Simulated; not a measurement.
# LiMnO4: a trial structure relaxed, part 2 of 3

Aim: relax LiMnO4 from this start, zircon type (I4_1/amd, No. 141), and see where it ends.

DFT PBE, scalar-relativistic, plane waves, PAW. Earlier steps stand in the parts before.

## 3. Rough relaxation on the coarse mesh

Contents of input.yaml:

```yaml
crystal:
  lattice:
    - [-3.5140331136, 3.5140331136, 3.1822035972]
    - [3.5140331136, -3.5140331136, 3.1822035972]
    - [3.5140331136, 3.5140331136, -3.1822035972]
  atoms:
    - { symbol: Li, position: [0.75, 0.25, 0.5] }
    - { symbol: Li, position: [0.0, 0.0, 0.0] }
    - { symbol: Mn, position: [0.25, 0.75, 0.5] }
    - { symbol: Mn, position: [0.5, 0.5, 0.0] }
    - { symbol: O, position: [0.1368, 0.3211, 0.8157] }
    - { symbol: O, position: [0.0711, 0.7554, 0.6843] }
    - { symbol: O, position: [0.5054, 0.3211, 0.1843] }
    - { symbol: O, position: [0.0711, 0.3868, 0.3157] }
    - { symbol: O, position: [0.6132, 0.9289, 0.6843] }
    - { symbol: O, position: [0.6789, 0.8632, 0.1843] }
    - { symbol: O, position: [0.2446, 0.9289, 0.3157] }
    - { symbol: O, position: [0.6789, 0.4946, 0.8157] }
basis:
  ecutwfc: 420
kpoints:
  mp_grid: { grid: [4, 4, 4] }
hamiltonian:
  xc: pbe
scf:
  occupations: { method: gaussian, width: 0.1 }
  lower_state_search: "off"
output:
  forces: true
  stress: true
  eigenvalues: true
relax:
  adjacent_minimum: "off"
  f_tol: 0.04
  max_steps: 70
  cell: { stress_tol: 0.4 }
```

Started as:

```bash
dft run input.yaml --threads 1 --pin off --max-ram 2560MiB --backend cpu --events-out ev --progress --plain --runs-dir out
```

The program printed:

```text
Warning: RAYON_NUM_THREADS=1 ignored (pool sized by the plan → 1); use --threads N
Engine: dft, aarch64-unknown-linux-gnu
Pseudopotentials: kind: paw
Pseudopotential: Li, paw, valence charge 3, recommended cutoff 420 eV (normal), Li.paw
Pseudopotential: Mn, paw, valence charge 15, recommended cutoff 420 eV (normal), Mn.paw
Pseudopotential: O, paw, valence charge 6, recommended cutoff 420 eV (normal), O.paw
Functional definition: PBE
  parameter kappa = 0.804
  parameter beta = 0.06672455060314922
  exchange = pbe_x(kappa = kappa, mu = beta*pi^2/3)
  correlation = pbe_c(beta = beta)
Crystal: 12 atoms, lattice volume = 157.181 Å³
Basis set: ecut = 420 eV, 3063 PW (Γ), exchange–correlation on 80×80×80 points (8 copies of the dense FFT grid, shifted against one another)
Bands: 54, of which v1, the nominal top of the filled ones, is band 42 counted from 1 (41 counted from 0)
Symmetry: 16 space group operations
Space group: I41/amd (ITA 141), of the structure as read, at distance tolerance 5.4e-5 Å
k-points: 13 of 64
Non-local potential: Li, projectors of the file, l = 0: 3, l = 1: 2, l = 2: 1
Non-local potential: Mn, projectors of the file, l = 0: 3, l = 1: 2, l = 2: 3, l = 3: 1
Non-local potential: O, projectors of the file, l = 0: 2, l = 1: 2, l = 2: 1
PAW form: soft (Blöchl's): semilocal exchange-correlation on the pseudo side does not see the compensation charge
PAW one-centre angular grid: Li, 110 points (default); XC on 64 Gauss nodes
PAW one-centre angular grid: Mn, 590 points (default); XC on 64 Gauss nodes
PAW one-centre angular grid: O, 110 points (default); XC on 64 Gauss nodes
Initial density: superposition of atomic densities (neutral atoms: chi_scale 0, normalization atom), corrected by the library's trained network
Initial wavefunctions: pseudopotential atomic-orbital guess
Functional: x = pbe(κ = 0.804, μ = 0.2195149727645171), c = pbe(β = 0.06672455060314922)
SCF iter   1: F=—  HF=-12741.883188 eV  |F-HF|=—  |Δ(HF+E_count)|=         —  Δρ=2.31e-2  dr2=8.11e-1  ethr=1.77e-3  ⟨swp⟩=6.8  Hψ=2788  notcnv=0
preconditioner: auto → Resta (q_TF=auto, 2.458 Å⁻¹)  ε∞=7.6  [insulator: Δε(μ)=1.029 eV  Ē_g=9.211 eV  σ=0.100 eV  W_gap=1.00  n_scr=42 (ndim 8)  ℏωp=23.7 eV  f_vac=0.086  D(μ)=0.00/eV (n_scr^D=0)  ε∞_Penn≈7.6]
SCF iter   2: F=—  HF=-12742.383780 eV  |F-HF|=—  |Δ(HF+E_count)|=   5.01e-1  Δρ=7.41e-2  dr2=9.18e0  ethr=9.66e-4  ⟨swp⟩=2.8  Hψ=1431  notcnv=0  defer=89  recentre
SCF iter   3: F=—  HF=-12741.836780 eV  |F-HF|=—  |Δ(HF+E_count)|=   5.47e-1  Δρ=7.55e-3  dr2=5.75e-2  ethr=9.66e-4  ⟨swp⟩=2.7  Hψ=1008  notcnv=0  defer=89
SCF iter   4: F=—  HF=-12741.833421 eV  |F-HF|=—  |Δ(HF+E_count)|=   3.36e-3  Δρ=1.80e-3  dr2=6.37e-3  ethr=6.85e-5  ⟨swp⟩=2.0  Hψ=891  notcnv=0  defer=75
SCF iter   5: F=—  HF=-12741.833167 eV  |F-HF|=—  |Δ(HF+E_count)|=   2.53e-4  Δρ=6.14e-4  dr2=8.56e-4  ethr=7.58e-6  ⟨swp⟩=1.0  Hψ=618  notcnv=0  defer=75
SCF iter   6: F=—  HF=-12741.833159 eV  |F-HF|=—  |Δ(HF+E_count)|=   8.73e-6  Δρ=7.32e-5  dr2=1.66e-5  ethr=1.02e-6  ⟨swp⟩=1.9  Hψ=700  notcnv=0  defer=75
SCF iter   7: F=—  HF=-12741.833230 eV  |F-HF|=—  |Δ(HF+E_count)|=   7.11e-5  Δρ=4.67e-5  dr2=3.80e-6  ethr=1.97e-8  ⟨swp⟩=2.0  Hψ=1060  notcnv=0  defer=75
SCF iter   8: F=—  HF=-12741.833230 eV  |F-HF|=—  |Δ(HF+E_count)|=   4.79e-7  Δρ=2.98e-5  dr2=1.50e-6  ethr=4.52e-9  ⟨swp⟩=2.0  Hψ=806  notcnv=0  defer=75
SCF iter   9: F=—  HF=-12741.833230 eV  |F-HF|=—  |Δ(HF+E_count)|=   2.66e-8  Δρ=1.15e-5  dr2=2.00e-7  ethr=1.79e-9  ⟨swp⟩=1.2  Hψ=621  notcnv=0  defer=75
SCF iter  10: F=-12741.833230 eV  HF=-12741.833230 eV  |F-HF|=5.10e-9  |Δ(HF+E_count)|=   9.90e-9  Δρ=1.92e-6  dr2=7.41e-9  ethr=1.19e-10  ⟨swp⟩=9.1  Hψ=2471  notcnv=0
SCF 1 converged in 10 iterations: F = -12741.833230 eV  dr2 = 7.41e-9
relax step   1: F+E_penalty+E_count = -12741.83323028 eV  Δ(F+E_penalty+E_count) = +0.000e0 eV  max|allowed force component| = 3.029e0 eV/Å  Δτ_max = 0.0000 Å  P = -16.447 GPa  Ω = 157.181 Å³  (10 SCF iters, dr2 threshold 1.00e-7 eV, accepted)
Crystal: 12 atoms, lattice volume = 152.500 Å³
Basis set: ecut = 420 eV, 3015 PW (Γ), exchange–correlation on 80×80×80 points (8 copies of the dense FFT grid, shifted against one another)
Initial density: handed on by an earlier stage of this run
Initial wavefunctions: those handed on with the density
iter 1 solved again at ethr=5.02e-4 eV; its pass at ethr=3.10e-3 eV (dr2=4.22e-1 eV) is discarded
SCF iter   1: F=—  HF=-12743.713588 eV  |F-HF|=—  |Δ(HF+E_count)|=         —  Δρ=1.99e-2  dr2=4.23e-1  ethr=5.02e-4  ⟨swp⟩=1.0  Hψ=3206  notcnv=0
preconditioner: auto → Resta (q_TF=auto, 2.470 Å⁻¹)  ε∞=7.1  [insulator: Δε(μ)=1.315 eV  Ē_g=9.735 eV  σ=0.100 eV  W_gap=1.00  n_scr=42 (ndim 8)  ℏωp=24.1 eV  f_vac=0.077  D(μ)=0.00/eV (n_scr^D=0)  ε∞_Penn≈7.1]
SCF iter   2: F=—  HF=-12743.875287 eV  |F-HF|=—  |Δ(HF+E_count)|=   1.62e-1  Δρ=4.18e-2  dr2=2.86e0  ethr=5.02e-4  ⟨swp⟩=3.0  Hψ=1302  notcnv=0  recentre
SCF iter   3: F=—  HF=-12743.681664 eV  |F-HF|=—  |Δ(HF+E_count)|=   1.94e-1  Δρ=1.00e-2  dr2=8.57e-2  ethr=5.02e-4  ⟨swp⟩=3.0  Hψ=1209  notcnv=0  defer=94
SCF iter   4: F=—  HF=-12743.673571 eV  |F-HF|=—  |Δ(HF+E_count)|=   8.09e-3  Δρ=2.20e-3  dr2=4.67e-3  ethr=1.02e-4  ⟨swp⟩=2.8  Hψ=1089  notcnv=0  defer=94
SCF iter   5: F=—  HF=-12743.673787 eV  |F-HF|=—  |Δ(HF+E_count)|=   2.16e-4  Δρ=4.50e-4  dr2=2.44e-4  ethr=5.56e-6  ⟨swp⟩=2.1  Hψ=907  notcnv=0  defer=94
SCF iter   6: F=—  HF=-12743.673828 eV  |F-HF|=—  |Δ(HF+E_count)|=   4.07e-5  Δρ=1.71e-4  dr2=4.09e-5  ethr=2.90e-7  ⟨swp⟩=2.6  Hψ=1209  notcnv=0  defer=94
SCF iter   7: F=—  HF=-12743.673848 eV  |F-HF|=—  |Δ(HF+E_count)|=   2.01e-5  Δρ=4.74e-5  dr2=3.58e-6  ethr=4.87e-8  ⟨swp⟩=2.0  Hψ=839  notcnv=0  defer=94
SCF iter   8: F=-12743.673850 eV  HF=-12743.673850 eV  |F-HF|=1.45e-7  |Δ(HF+E_count)|=   1.97e-6  Δρ=7.89e-6  dr2=1.15e-7  ethr=1.43e-9  ⟨swp⟩=10.0  Hψ=3154  notcnv=0
SCF 2 converged in 8 iterations: F = -12743.673850 eV  dr2 = 1.15e-7
relax step   2: F+E_penalty+E_count = -12743.67384977 eV  Δ(F+E_penalty+E_count) = -1.841e0 eV  max|allowed force component| = 1.597e0 eV/Å  Δτ_max = 0.0899 Å  P = -9.646 GPa  Ω = 152.500 Å³  energy of the carried Pulay correction = +1.813e-2 eV  (8 SCF iters, dr2 threshold 1.20e-6 eV, accepted)
Crystal: 12 atoms, lattice volume = 149.468 Å³
Basis set: ecut = 420 eV, 2919 PW (Γ), exchange–correlation on 80×80×80 points (8 copies of the dense FFT grid, shifted against one another)
iter 1 solved again at ethr=8.34e-4 eV; its pass at ethr=3.10e-3 eV (dr2=7.01e-1 eV) is discarded
SCF iter   1: F=—  HF=-12744.240451 eV  |F-HF|=—  |Δ(HF+E_count)|=         —  Δρ=2.58e-2  dr2=6.99e-1  ethr=8.34e-4  ⟨swp⟩=1.0  Hψ=3096  notcnv=0
preconditioner: auto → Resta (q_TF=auto, 2.478 Å⁻¹)  ε∞=6.3  [insulator: Δε(μ)=1.810 eV  Ē_g=10.550 eV  σ=0.100 eV  W_gap=1.00  n_scr=42 (ndim 8)  ℏωp=24.3 eV  f_vac=0.086  D(μ)=0.00/eV (n_scr^D=0)  ε∞_Penn≈6.3]
SCF iter   2: F=—  HF=-12744.370910 eV  |F-HF|=—  |Δ(HF+E_count)|=   1.30e-1  Δρ=4.14e-2  dr2=2.64e0  ethr=8.33e-4  ⟨swp⟩=3.0  Hψ=1291  notcnv=0  recentre
SCF iter   3: F=—  HF=-12744.161434 eV  |F-HF|=—  |Δ(HF+E_count)|=   2.09e-1  Δρ=1.22e-2  dr2=1.39e-1  ethr=8.33e-4  ⟨swp⟩=3.7  Hψ=1334  notcnv=0  defer=103
SCF iter   4: F=—  HF=-12744.141528 eV  |F-HF|=—  |Δ(HF+E_count)|=   1.99e-2  Δρ=2.08e-3  dr2=4.51e-3  ethr=1.65e-4  ⟨swp⟩=2.0  Hψ=961  notcnv=0  defer=103
SCF iter   5: F=—  HF=-12744.141834 eV  |F-HF|=—  |Δ(HF+E_count)|=   3.06e-4  Δρ=4.14e-4  dr2=2.16e-4  ethr=5.37e-6  ⟨swp⟩=2.9  Hψ=1208  notcnv=0  defer=103
SCF iter   6: F=—  HF=-12744.141841 eV  |F-HF|=—  |Δ(HF+E_count)|=   7.26e-6  Δρ=1.13e-4  dr2=1.56e-5  ethr=2.57e-7  ⟨swp⟩=2.3  Hψ=984  notcnv=0  defer=103
SCF iter   7: F=—  HF=-12744.141862 eV  |F-HF|=—  |Δ(HF+E_count)|=   2.06e-5  Δρ=9.06e-5  dr2=1.15e-5  ethr=1.85e-8  ⟨swp⟩=2.0  Hψ=932  notcnv=0  defer=103
SCF iter   8: F=-12744.141861 eV  HF=-12744.141861 eV  |F-HF|=3.25e-7  |Δ(HF+E_count)|=   4.76e-7  Δρ=1.66e-5  dr2=4.37e-7  ethr=1.43e-9  ⟨swp⟩=8.8  Hψ=3262  notcnv=0
SCF 3 converged in 8 iterations: F = -12744.141861 eV  dr2 = 4.37e-7
relax step   3: F+E_penalty+E_count = -12744.14186089 eV  Δ(F+E_penalty+E_count) = -4.680e-1 eV  max|allowed force component| = 1.144e0 eV/Å  Δτ_max = 0.1043 Å  P = +5.702 GPa  Ω = 149.468 Å³  energy of the carried Pulay correction = +3.017e-2 eV  (8 SCF iters, dr2 threshold 1.20e-6 eV, accepted)
[... 13 lines left out ...]
relax step   4: F+E_penalty+E_count = -12744.27503135 eV  Δ(F+E_penalty+E_count) = -1.332e-1 eV  max|allowed force component| = 1.359e-1 eV/Å  Δτ_max = 0.0293 Å  P = -0.708 GPa  Ω = 149.904 Å³  energy of the carried Pulay correction = +2.843e-2 eV  (8 SCF iters, dr2 threshold 1.20e-6 eV, accepted)
[... 10 lines left out ...]
relax step   5: F+E_penalty+E_count = -12744.28430489 eV  Δ(F+E_penalty+E_count) = -9.274e-3 eV  max|allowed force component| = 1.789e-2 eV/Å  Δτ_max = 0.0142 Å  P = -0.109 GPa  Ω = 149.777 Å³  energy of the carried Pulay correction = +2.894e-2 eV  (6 SCF iters, dr2 threshold 1.20e-6 eV, accepted)
[... 10 lines left out ...]
relax step   6: F+E_penalty+E_count = -12744.26251346 eV  Δ(F+E_penalty+E_count) = +2.179e-2 eV  max|allowed force component| = 1.801e-2 eV/Å  Δτ_max = 0.0000 Å  P = -0.404 GPa  Ω = 149.777 Å³  stress off target by 5.57e-1 GPa  SCF on the basis re-selected at this cell (its energy is not comparable with the rows above)  (6 SCF iters)
[... 14 lines left out ...]
relax step   7: F+E_penalty+E_count = -12744.28486026 eV  Δ(F+E_penalty+E_count) = -2.235e-2 eV  max|allowed force component| = 6.870e-2 eV/Å  Δτ_max = 0.0295 Å  P = +1.019 GPa  Ω = 145.213 Å³  energy of the carried Pulay correction = +1.685e-2 eV  (8 SCF iters, dr2 threshold 7.75e-7 eV, accepted)
[... 11 lines left out ...]
relax step   8: F+E_penalty+E_count = -12744.28161397 eV  Δ(F+E_penalty+E_count) = +3.246e-3 eV  max|allowed force component| = 4.429e-2 eV/Å  Δτ_max = 0.0084 Å  P = +0.199 GPa  Ω = 147.639 Å³  energy of the carried Pulay correction = +8.240e-3 eV  (6 SCF iters, dr2 threshold 1.20e-6 eV, accepted)
[... 9 lines left out ...]
relax step   9: F+E_penalty+E_count = -12744.28283239 eV  Δ(F+E_penalty+E_count) = -1.218e-3 eV  max|allowed force component| = 8.838e-3 eV/Å  Δτ_max = 0.0022 Å  P = +0.029 GPa  Ω = 147.458 Å³  energy of the carried Pulay correction = +8.920e-3 eV  (5 SCF iters, dr2 threshold 4.34e-7 eV, accepted)
iter 1 solved again at ethr=3.82e-7 eV; its pass at ethr=3.10e-3 eV (dr2=3.21e-4 eV) is discarded
SCF iter   1: F=—  HF=-12744.277360 eV  |F-HF|=—  |Δ(HF+E_count)|=         —  Δρ=2.08e-4  dr2=7.26e-6  ethr=3.82e-7  ⟨swp⟩=3.0  Hψ=4198  notcnv=0
preconditioner: auto → Resta (q_TF=auto, 2.484 Å⁻¹)  ε∞=6.7  [insulator: Δε(μ)=1.429 eV  Ē_g=10.222 eV  σ=0.100 eV  W_gap=1.00  n_scr=42 (ndim 8)  ℏωp=24.5 eV  f_vac=0.078  D(μ)=0.00/eV (n_scr^D=0)  ε∞_Penn≈6.7]
SCF iter   2: F=—  HF=-12744.277528 eV  |F-HF|=—  |Δ(HF+E_count)|=   1.68e-4  Δρ=1.19e-4  dr2=6.85e-6  ethr=8.64e-9  ⟨swp⟩=2.0  Hψ=1030  notcnv=0
SCF iter   3: F=—  HF=-12744.277583 eV  |F-HF|=—  |Δ(HF+E_count)|=   5.44e-5  Δρ=1.78e-4  dr2=4.29e-5  ethr=8.16e-9  ⟨swp⟩=2.0  Hψ=1112  notcnv=0  recentre
SCF iter   4: F=—  HF=-12744.277589 eV  |F-HF|=—  |Δ(HF+E_count)|=   6.66e-6  Δρ=1.07e-5  dr2=6.09e-8  ethr=8.16e-9  ⟨swp⟩=2.7  Hψ=1170  notcnv=0
SCF iter   5: F=-12744.277589 eV  HF=-12744.277589 eV  |F-HF|=8.15e-9  |Δ(HF+E_count)|=   1.83e-7  Δρ=2.33e-6  dr2=5.99e-9  ethr=9.14e-12  ⟨swp⟩=3.8  Hψ=2602  notcnv=0
SCF 10 converged in 5 iterations: F = -12744.277589 eV  dr2 = 5.99e-9
relax step  10: F+E_penalty+E_count = -12744.27758937 eV  Δ(F+E_penalty+E_count) = +5.243e-3 eV  max|allowed force component| = 9.020e-3 eV/Å  Δτ_max = 0.0000 Å  P = -0.001 GPa  Ω = 147.458 Å³  stress off target by 1.64e-1 GPa  SCF on the basis re-selected at this cell (its energy is not comparable with the rows above)  (5 SCF iters)
basis re-selected at this cell: Δ(F+E_penalty+E_count) = +5.243e-3 eV, ΔP = -0.031 GPa vs the last step (what re-selecting the basis moved, of the pressure what is left beyond the Pulay correction that the steps carried, after the strain that the cell walked since its last selection, with what the two solves' SCF thresholds leave and, on support functions, any second-order correction that the steps lacked; it is no measure of the basis error at this ecutwfc). This SCF's stress stands 1.64e-1 GPa from its target on what of the cell is left free (relax.cell.stress_tol is 4.00e-1 GPa) and its largest allowed force component is 9.02e-3 eV/Å (relax.f_tol is 4.00e-2 eV/Å): within both
SCF converged after 5 iterations
Free energy (F): -12744.277589 eV
Harris-Foulkes:  -12744.277589 eV  (|F-HF|=8.15e-9)
Internal energy: -12744.277589 eV  (E = F + TS)
E sigma→0 (E₀):  -12744.277589 eV
Fermi energy:    3.309724 eV
--- Per-component energies (eV) ---
  E_band       = -1261.037372
  E_kinetic    = 2035.191367
  E_local      = -9920.024165  (includes V_loc(G=0)·N_el)
  E_nonlocal   = 764.667231
  E_hartree    = 3890.545639
  E_xc         = -835.827370
  E_vxc        = -1066.711774  (∫ρ·V_xc dr)
  E_paw        = -3874.007220  (= ΣΔE_a)
  E_vpaw       = -855.266817  (= ΣTr[D̂ρ^β])
  E_aug_tail   = 0.019174  (compensation charges beyond the density's cutoff)
  E_ewald      = -4804.842246
  E_smearing   = -0.000000  (= −TS)
  E_closure    = 0.000000  (closes the sum)
  Σ components = -12744.277589   (vs F -12744.277589, Δ=0.00e0)
--- Forces (eV/Å), atoms counted from 1 ---
  atom   1  Li     0.00000000     0.00000000     0.00000000
  atom   2  Li    -0.00000000     0.00000000    -0.00000000
  atom   3  Mn    -0.00000000    -0.00000000    -0.00000000
  atom   4  Mn     0.00000000     0.00000000     0.00000000
  atom   5  O      0.00000000    -0.00902029     0.00743821
  atom   6  O      0.00902029    -0.00000000     0.00743821
  atom   7  O      0.00000000     0.00902029     0.00743821
  atom   8  O     -0.00902029     0.00000000     0.00743821
  atom   9  O     -0.00000000     0.00902029    -0.00743821
  atom  10  O      0.00902029     0.00000000    -0.00743821
  atom  11  O     -0.00000000    -0.00902029    -0.00743821
  atom  12  O     -0.00902029     0.00000000    -0.00743821
  max |Σ_I F_I| component: 5.20e-18 eV/Å
--- Stress (GPa, compression-positive) ---
       -0.084220       0.000000       0.000000
        0.000000      -0.084220      -0.000000
        0.000000      -0.000000       0.164312
  P = ⅓ Tr σ = -0.0014 GPa (-0.014 kbar)
--- Band table (eV; the first three rows and the last of 13) ---
  k-point 0: bands = ["-78.0496", "-78.0494", "-46.8479", "-46.8476", "-46.8051", "-46.8051", "-46.8033", "-46.8033", "-40.8223", "-40.8211", "-14.7590", "-14.0293", "-13.9288", "-13.8256", "-13.8256", "-13.8046", "-13.8046", "-13.6042", "-2.0330", "-1.9537", "-1.9537", "-1.9058", "-1.8841", "-1.4401", "-1.4401", "-1.3914", "-1.2621", "-0.9152", "-0.7453", "-0.2833", "-0.2833", "-0.2344", "-0.0607", "1.0962", "1.0962", "1.6879", "2.0189", "2.0189", "2.1467", "2.5521", "2.5521", "2.5953", "4.0241", "4.2800", "5.0081", "5.0152", "6.0609", "6.3228", "6.3228", "6.5499", "6.5504", "6.5504", "10.0397", "13.4753"]
  k-point 1: bands = ["-78.0495", "-78.0494", "-46.8478", "-46.8476", "-46.8049", "-46.8049", "-46.8036", "-46.8036", "-40.8221", "-40.8213", "-14.6636", "-14.1583", "-13.9139", "-13.8242", "-13.8079", "-13.8034", "-13.7914", "-13.6368", "-2.0872", "-1.9382", "-1.9037", "-1.8824", "-1.7074", "-1.6311", "-1.5859", "-1.3871", "-1.2721", "-1.0325", "-0.6133", "-0.2759", "-0.1807", "0.0880", "0.1780", "1.0575", "1.3366", "1.3890", "1.8372", "1.9429", "2.2076", "2.3634", "2.4264", "2.4857", "4.2077", "4.3954", "4.8792", "4.9425", "6.0706", "6.2116", "6.3270", "6.3744", "6.4415", "6.5600", "10.6709", "13.4560"]
  k-point 2: bands = ["-78.0495", "-78.0495", "-46.8477", "-46.8477", "-46.8042", "-46.8042", "-46.8042", "-46.8042", "-40.8217", "-40.8217", "-14.4229", "-14.4229", "-13.8710", "-13.8710", "-13.8011", "-13.8011", "-13.7137", "-13.7137", "-1.9829", "-1.9829", "-1.9043", "-1.9043", "-1.6114", "-1.6114", "-1.5585", "-1.5585", "-1.3015", "-1.3015", "-0.3354", "-0.3354", "0.2464", "0.2464", "0.6663", "0.6663", "1.2078", "1.2078", "2.0405", "2.0405", "2.0632", "2.0632", "2.3101", "2.3101", "4.5337", "4.5337", "4.7157", "4.7157", "6.1131", "6.1131", "6.1978", "6.1978", "6.5054", "6.5054", "12.0743", "12.0743"]
  k-point 12: bands = ["-78.0495", "-78.0495", "-46.8477", "-46.8477", "-46.8054", "-46.8054", "-46.8031", "-46.8031", "-40.8217", "-40.8217", "-14.3172", "-14.3172", "-13.9047", "-13.9047", "-13.8669", "-13.8669", "-13.7353", "-13.7353", "-2.2416", "-2.2416", "-2.1052", "-2.1052", "-1.4657", "-1.4657", "-1.2645", "-1.2645", "-1.2520", "-1.2520", "0.0396", "0.0396", "0.4020", "0.4020", "0.4240", "0.4240", "1.4215", "1.4215", "1.9028", "1.9028", "2.0153", "2.0153", "2.0547", "2.0547", "4.4587", "4.4587", "4.8408", "4.8408", "5.9513", "5.9513", "6.1703", "6.1703", "6.2259", "6.2259", "13.4778", "13.4778"]
--- Relaxed structure (8 steps of the walk, 8 accepted, 2 SCFs on fresh bases) ---
  F+E_penalty+E_count = -12744.27758937 eV   max|allowed force component| = 9.020e-3 eV/Å   (the final SCF, on the basis selected at the relaxed cell)
  cell:  # Å, volume = 147.4579 Å³
    - [-3.3916221691120407, 3.3916221691120407, 3.204742406888585]
    - [3.3916221691120407, -3.3916221691120407, 3.204742406888585]
    - [3.3916221691120407, 3.3916221691120407, -3.204742406888585]
  atoms:
    - { symbol: Li, position: [0.75, 0.25, 0.49999999999999994] }
    - { symbol: Li, position: [5.1019927907130745e-19, 3.5978847131850463e-19, -3.856687378276747e-20] }
    - { symbol: Mn, position: [0.25, 0.75, 0.49999999999999994] }
    - { symbol: Mn, position: [0.5, 0.5, -3.856687378277466e-20] }
    - { symbol: O, position: [0.1597940447252355, 0.3525366124134469, 0.8072574323117885] }
    - { symbol: O, position: [0.10253661241344693, 0.7952791801016583, 0.6927425676882115] }
    - { symbol: O, position: [0.5452791801016583, 0.3525366124134469, 0.19274256768821146] }
    - { symbol: O, position: [0.1025366124134469, 0.40979404472523556, 0.30725743231178865] }
    - { symbol: O, position: [0.5902059552747646, 0.897463387586553, 0.6927425676882115] }
    - { symbol: O, position: [0.6474633875865533, 0.8402059552747648, 0.19274256768821146] }
    - { symbol: O, position: [0.2047208198983416, 0.897463387586553, 0.3072574323117885] }
    - { symbol: O, position: [0.647463387586553, 0.4547208198983417, 0.8072574323117886] }
```

It took 65 s on 1 thread of Arm Neoverse V2, shared host; peak memory 0.44 GiB.

The steps of the relaxation:

```
step  energy from step 1 (eV/cell)  largest force component (eV/Å)  pressure (GPa)  volume (Å³)
   1                        0.0000                          3.0291          -16.45       157.18
   2                       -1.8406                          1.5975           -9.65       152.50
   3                       -2.3086                          1.1445            5.70       149.47
   4                       -2.4418                          0.1359           -0.71       149.90
   5                       -2.4511                          0.0179           -0.11       149.78
   6                       -2.4293                          0.0180           -0.40       149.78
   7                       -2.4516                          0.0687            1.02       145.21
   8                       -2.4484                          0.0443            0.20       147.64
   9                       -2.4496                          0.0088            0.03       147.46
  10                       -2.4444                          0.0090            0.00       147.46
```

Step 1 is the start. Steps 6, 10 each repeat the geometry before them on a plane-wave basis chosen anew, so the energy can jump there without any move. The walk judges its steps with a correction for the finite basis (Pulay term) that this column leaves out, so accepted steps can climb here and lower ones be refused.

Lengths and angles in the start's conventional setting:

|  | before | after | change |
| --- | --- | --- | --- |
| a (Å) | 7.028 | 6.783 | -3.5 % |
| b (Å) | 7.028 | 6.783 | -3.5 % |
| c (Å) | 6.364 | 6.409 | +0.7 % |
| volume (Å³/atom) | 13.10 | 12.29 | -6.2 % |
| shortest distance (Å) | 1.725 | 1.613 | -6.5 % |
| space group (0.01 Å) | I4_1/amd | I4_1/amd | same |

Forces and stress were held to the start's 16 operations: a distortion of lower symmetry was not tested.

(Part 2 of 3 ends here.)
